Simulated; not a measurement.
**U-r2SCAN/3-21G run of HS (SMILES [SH])**

Aim: the electronic atomisation energy of HS at U-r2SCAN/3-21G, from 3 runs. 

The calculation is run with an electronic-structure code.

55 further runs of the same task are left out: 2 that didn't finish, 53 set aside as unsound or not needed.

## (1) The molecule

HS: 2 atoms, total charge 0, spin state doublet. SMILES: `[SH]`. The shape is that of a PBE0-D4/def2-TZVP optimisation.

Bond lengths: S1–H2 1.346 Å.

## (2) A single-point energy at U-r2SCAN/3-21G

File input.yaml:

```yaml
crystal:
  periodic: [false, false, false]
  atoms:
    - {symbol: S, position_ang: [0.574560, -0.187810, 0.295460]}
    - {symbol: H, position_ang: [-0.574560, 0.187810, -0.295460]}
basis:
  gaussian: {orbitals: 3-21G.json}
magnetization: {spin_polarized: true, initial_magnetization: 1}
hamiltonian: {xc: {name: r2SCAN}}
accuracy: high
```

The basis set 3-21G is read from a file made from the Basis Set Exchange's data (not shown).

The run is started by

```bash
dft run input.yaml --threads 1 --pin off --max-ram 3480MiB --events-out events.jsonl --progress --plain --runs-dir runs
```

Output:

```text
Warning: RAYON_NUM_THREADS=1 ignored (pool sized by the plan → 1); use --threads N
Functional definition: r2SCAN
  name "r2SCAN"
  parameter k0 = 0.174
  parameter k1 = 0.065
  parameter a1 = 4.9479
  exchange = r2scan_x(k0 = k0, k1 = k1, a1 = a1)
  correlation = r2scan_c
269 factors; integrals over basis functions are off by at most 3.6e-9 eV
mean field evaluation 1: about -10794.8532 eV, gradient 4.8e0 eV
mean field evaluation 2: about -10794.8801 eV, gradient 4.7e0 eV
mean field evaluation 4: about -10795.0232 eV, gradient 1.4e-1 eV
mean field evaluation 8: about -10795.0171 eV, gradient 1.8e-3 eV
mean field evaluation 16: about -10795.0171 eV, gradient 2.6e-8 eV
mean field -10795.01709816 eV, -396.7095612319 hartree, gradient 2.5e-8 eV, S^2 0.751184; 1 other end points of the search recorded, 0 dependent functions left out
reference -10795.01709884 eV, -396.7095612570 hartree; 9, 8 occupied and 6, 7 virtual orbitals, 269 factors
Total energy: -10795.01709884 eV, -396.7095612570 hartree
```

Run time: 2.5 s. Hardware: 1 thread of Arm Neoverse V1, shared host; peak memory 0.13 GiB.

## (3) The H atom

File input.yaml:

```yaml
crystal:
  periodic: [false, false, false]
  atoms:
    - symbol: H
      position_ang: [0.000000, 0.000000, 0.000000]
basis:
  gaussian: {orbitals: 3-21G.json}
hamiltonian: {xc: r2scan}
accuracy: high
magnetization: {spin_polarized: true, initial_magnetization: 1}
```

The basis set 3-21G is read from a file made from the Basis Set Exchange's data (not shown).

The run is started by

```bash
dft run input.yaml --threads 1 --pin off --max-ram 3480MiB --events-out events.jsonl --progress --plain --runs-dir runs
```

Output:

```text
Warning: RAYON_NUM_THREADS=1 ignored (pool sized by the plan → 1); use --threads N
[... 7 set-up lines as earlier in the session ...]
3 factors; integrals over basis functions are off by at most 1.3e-8 eV
mean field evaluation 1: about -13.4874 eV, gradient 1.6e-1 eV
mean field evaluation 2: about -13.4865 eV, gradient 1.4e-1 eV
mean field evaluation 4: about -13.4867 eV, gradient 2.7e-3 eV
mean field evaluation 8: about -13.4867 eV, gradient 4.9e-8 eV
mean field -13.48670985 eV, -0.4956274453 hartree, gradient 4.9e-8 eV, S^2 0.750000; 0 other end points of the search recorded, 0 dependent functions left out
reference -13.48671022 eV, -0.4956274591 hartree; 1, 0 occupied and 1, 2 virtual orbitals, 3 factors
Total energy: -13.48671022 eV, -0.4956274591 hartree
```

It took 0.4 s on 1 thread of Arm Neoverse V1, shared host.

## (4) The S atom

File molecule.yaml:

```yaml
crystal:
  periodic: [false, false, false]
  atoms:
    - {symbol: S, position_ang: [0.000000, 0.000000, 0.000000]}
basis:
  gaussian:
    orbitals: 3-21G.json
accuracy: high
magnetization:
  spin_polarized: true
  initial_magnetization: 2
hamiltonian:
  xc: {name: r2SCAN}
```

The basis set 3-21G is read from a file made from the Basis Set Exchange's data (not shown).

Run the same way, it converges to -396.09163 Eh (log not shown).

## (5) What came out

At U-r2SCAN/3-21G:

| quantity | value |
| --- | --- |
| molecule: total energy | -396.70956 Eh |
| molecule: ⟨S²⟩ | 0.751 |
| H atom: total energy | -0.49563 Eh |
| H atom: ⟨S²⟩ | 0.750 |
| S atom: total energy | -396.09163 Eh |
| S atom: ⟨S²⟩ | 2.000 |
| electronic atomisation energy | 3.328 eV |

What this shows: Taking the molecule apart into free atoms costs 3.33 eV (321 kJ/mol), before zero-point energy and without spin-orbit coupling. The basis has no polarisation functions, which makes bonds too weak.
